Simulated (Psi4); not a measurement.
**wB97X/6-31G(d) (spherical functions) run of CHClFNSi (SMILES FC1=N[SiH]1Cl)**

Aim: the vertical ionisation energy of CHClFNSi at wB97X/6-31G* (spherical functions), from 2 runs. 

The calculation is run with Psi4 1.11.

1 further run of the same task is left out (it didn't finish).

### Step 1. The molecule

CHClFNSi has 6 atoms, charge 0, and is taken as a singlet. SMILES: `FC1=N[SiH]1Cl`. The shape is that of a PBE0-D4/def2-TZVP optimisation.

Bond lengths: F1–C2 1.310 Å, C2–N3 1.270 Å, C2–Si4 1.756 Å, N3–Si4 1.774 Å, Si4–Cl5 2.023 Å, Si4–H6 1.469 Å. Angles: F1–C2–N3 128.1°, F1–C2–Si4 162.2°, N3–C2–Si4 69.7°, C2–N3–Si4 68.1°, C2–Si4–N3 42.2°, C2–Si4–Cl5 123.2°, N3–Si4–Cl5 119.8°, C2–Si4–H6 125.2°, N3–Si4–H6 120.9°, Cl5–Si4–H6 109.4°.

### Step 2. A single-point energy at wB97X/6-31G(d) (spherical functions)

run.py reads:

```python
import psi4

psi4.set_memory(2200000000)
psi4.set_num_threads(1)
psi4.set_output_file('output.dat', False)

mol = psi4.geometry("""
0 1
F
C 1 1.310359
N 2 1.269752 1 128.06143
Si 2 1.755594 3 69.71529 1 -178.74288
Cl 4 2.023039 2 123.20994 3 99.35372
H 4 1.469243 2 125.1896 3 -99.10552
symmetry c1
no_reorient
no_com
""")

psi4.set_options({
    'basis': '6-31G*',
    'puream': True,
    'e_convergence': 1e-09,
    'd_convergence': 1e-08,
    'scf_type': 'pk',
    'dft_radial_points': 99,
    'dft_spherical_points': 590,
})

result = psi4.energy('wb97x', molecule=mol)
print(f'wb97x energy: {result:.10f} Eh')
for k, v in sorted(psi4.core.scalar_variables().items()):
    print(f'{k:45s} {v:18.10f}')
```

Started as:

```sh
$ python run.py
```

output.dat (excerpt; [...] marks lines left out):

```text
[...]
  Running in c1 symmetry.
[...]
  Nuclear repulsion =  257.916157043417343
[...]
  Multiplicity = 1
[...]
  Nalpha       = 27
  Nbeta        = 27
[...]
    Number of basis functions: 80
[...]
   @RKS iter   1:  -942.73771735938215   -1.66161e-01   7.02788e-03 DIIS/ADIIS
[...]
   @RKS iter  13:  -942.88482853085964   -3.29692e-12   3.77366e-09 DIIS
[...]
    Orbital Energies [Eh]
    ---------------------
    Doubly Occupied:
       1A   -101.516475     2A    -66.204940     3A    -24.800861
       4A    -14.430202     5A    -10.407044     6A     -9.570757
       7A     -7.330515     8A     -7.323910     9A     -7.323379
      10A     -5.462355    11A     -3.819203    12A     -3.818362
      13A     -3.816142    14A     -1.388424    15A     -1.092955
      16A     -0.987391    17A     -0.738901    18A     -0.689395
      19A     -0.617294    20A     -0.605173    21A     -0.569656
      22A     -0.535537    23A     -0.498320    24A     -0.473438
      25A     -0.448928    26A     -0.443420    27A     -0.365776
[...]
  @RKS Final Energy:  -942.88482853085964
   => Energetics <=
    Nuclear Repulsion Energy =            257.9161570434173427
    One-Electron Energy =               -1814.4380563591441842
    Two-Electron Energy =                 667.6457974979305163
    DFT Exchange-Correlation Energy =     -54.0087267130632753
    Empirical Dispersion Energy =           0.0000000000000000
    VV10 Nonlocal Energy =                  0.0000000000000000
    Total Energy =                       -942.8848285308596360
[...]
 Multipole Moments:
 ------------------------------------------------------------------------------------
     Multipole            Electronic (a.u.)      Nuclear  (a.u.)        Total (a.u.)
 ------------------------------------------------------------------------------------
 L = 1.  Multiply by 2.5417464519 to convert [e a0] to [Debye]
 Dipole X            :          1.7376159           -2.1430174           -0.4054015
 Dipole Y            :          0.4405478            0.2635136            0.7040614
 Dipole Z            :         -1.8719780            2.2144746            0.3424966
 Magnitude           :                                                    0.8816784
[...]
```

Standard output:

```text
wb97x energy: -942.8848285309 Eh
CURRENT ENERGY                                   -942.8848285309
CURRENT REFERENCE ENERGY                         -942.8848285309
DD SOLVATION ENERGY                                 0.0000000000
DFT FUNCTIONAL TOTAL ENERGY                      -942.8848285309
DFT TOTAL ENERGY                                 -942.8848285309
DFT VV10 ENERGY                                     0.0000000000
DFT XC ENERGY                                     -54.0087267131
GRID ELECTRONS ALPHA                               27.0000001695
GRID ELECTRONS BETA                                27.0000001695
GRID ELECTRONS TOTAL                               54.0000003389
NUCLEAR REPULSION ENERGY                          257.9161570434
ONE-ELECTRON ENERGY                             -1814.4380563591
PCM POLARIZATION ENERGY                             0.0000000000
PE ENERGY                                           0.0000000000
SCF ITERATION ENERGY                             -942.8848285309
SCF ITERATIONS                                     13.0000000000
SCF TOTAL ENERGY                                 -942.8848285309
TWO-ELECTRON ENERGY                               667.6457974979
XC GRID RADIAL POINTS                              99.0000000000
XC GRID SPHERICAL POINTS                          590.0000000000
XC GRID TOTAL POINTS                           333309.0000000000
```

Run time: 11 s. Hardware: 1 thread of Intel Xeon 6975P-C (Granite Rapids), shared host; peak memory 0.95 GiB.

### Step 3. The doublet cation: energy and forces at U-wB97X/6-31G(d) (spherical functions)

chclfnsi.dat reads:

```
memory 2200 MB

molecule molecule1 {
  1 2
  F      0.158300    -2.281300    -0.638700
  C      0.216600    -1.043700    -0.212100
  N      1.240300    -0.391700     0.161000
  Si    -0.233900     0.593200     0.234800
  Cl    -0.525700     2.070200    -1.116500
  H     -0.813600     0.989400     1.525400
  units angstrom
  symmetry c1
}

set {
  basis                6-31G*
  reference            uks
  puream               true
  e_convergence        1e-09
  d_convergence        1e-08
  scf_type             pk
  dft_radial_points    99
  dft_spherical_points 590
  maxiter              100
}

e = gradient('wb97x')
```

Started as:

```sh
$ psi4 -n 1 chclfnsi.dat chclfnsi.out
```

chclfnsi.out (excerpt; [...] marks lines left out):

```text
[...]
  Running in c1 symmetry.
[...]
  Nuclear repulsion =  257.916144657430209
[...]
  Multiplicity = 2
[...]
  Nalpha       = 27
  Nbeta        = 26
[...]
    Number of basis functions: 80
[...]
   @UKS iter   1:  -942.40795791846688    1.63599e-01   5.75429e-03 ADIIS/DIIS
[...]
   @UKS iter  21:  -942.51788449069420   -3.06954e-12   5.75298e-09 DIIS
[...]
   @S^2 Observed:                7.563595747E-01
[...]
  @UKS Final Energy:  -942.51788449069420
   => Energetics <=
    Nuclear Repulsion Energy =            257.9161446574302090
    One-Electron Energy =               -1801.0800047961372456
    Two-Electron Energy =                 654.4612617167430244
    DFT Exchange-Correlation Energy =     -53.8152860687300247
    Empirical Dispersion Energy =           0.0000000000000000
    VV10 Nonlocal Energy =                  0.0000000000000000
    Total Energy =                       -942.5178844906942004
[...]
 Multipole Moments:
 ------------------------------------------------------------------------------------
     Multipole            Electronic (a.u.)      Nuclear  (a.u.)        Total (a.u.)
 ------------------------------------------------------------------------------------
 L = 1.  Multiply by 2.5417464519 to convert [e a0] to [Debye]
 Dipole X            :          0.2125829           -0.4624778           -0.2498949
 Dipole Y            :         -1.8379369            1.4357175           -0.4022194
 Dipole Z            :         -1.7617178            2.7001277            0.9384099
 Magnitude           :                                                    1.0511142
[...]
  -Total Gradient:
     Atom            X                  Y                   Z
    ------   -----------------  -----------------  -----------------
       1        0.018883923285    -0.034041221085    -0.008841681924
       2       -0.073479898739     0.104196210913     0.024483276024
       3        0.031317504629     0.004314162927     0.005779048556
       4        0.027862905508    -0.104396058748    -0.010934799445
       5       -0.004146353711     0.022062034678    -0.011134370521
       6       -0.000557726502     0.008089628940     0.000719492052
[...]
```

Run time: 28 s. Hardware: 1 thread of Intel Xeon 6975P-C (Granite Rapids), shared host; peak memory 0.94 GiB.

### Step 4. Outcome

At wB97X/6-31G* (spherical functions):

| quantity | value |
| --- | --- |
| singlet CHClFNSi: total energy | -942.88483 Eh |
| singlet CHClFNSi: dipole moment | 2.24 D |
| singlet CHClFNSi: HOMO energy | -9.95 eV |
| singlet CHClFNSi: LUMO energy | 1.50 eV |
| singlet CHClFNSi: HOMO–LUMO gap | 11.45 eV |
| doublet cation: total energy | -942.51788 Eh |
| doublet cation: HOMO energy (highest over α and β) | -17.67 eV |
| doublet cation: LUMO energy (lowest over α and β) | -9.99 eV |
| doublet cation: ⟨S²⟩ | 0.756 |
| doublet cation: largest force on an atom | 6.676 eV/Å |
| vertical ionisation energy (to the doublet cation) | 9.985 eV |

**Reading.** The vertical ionisation energy comes to 9.99 eV (230 kcal/mol). −ε(HOMO) before ionisation, 9.95 eV, is 0.03 eV below this ionisation energy.
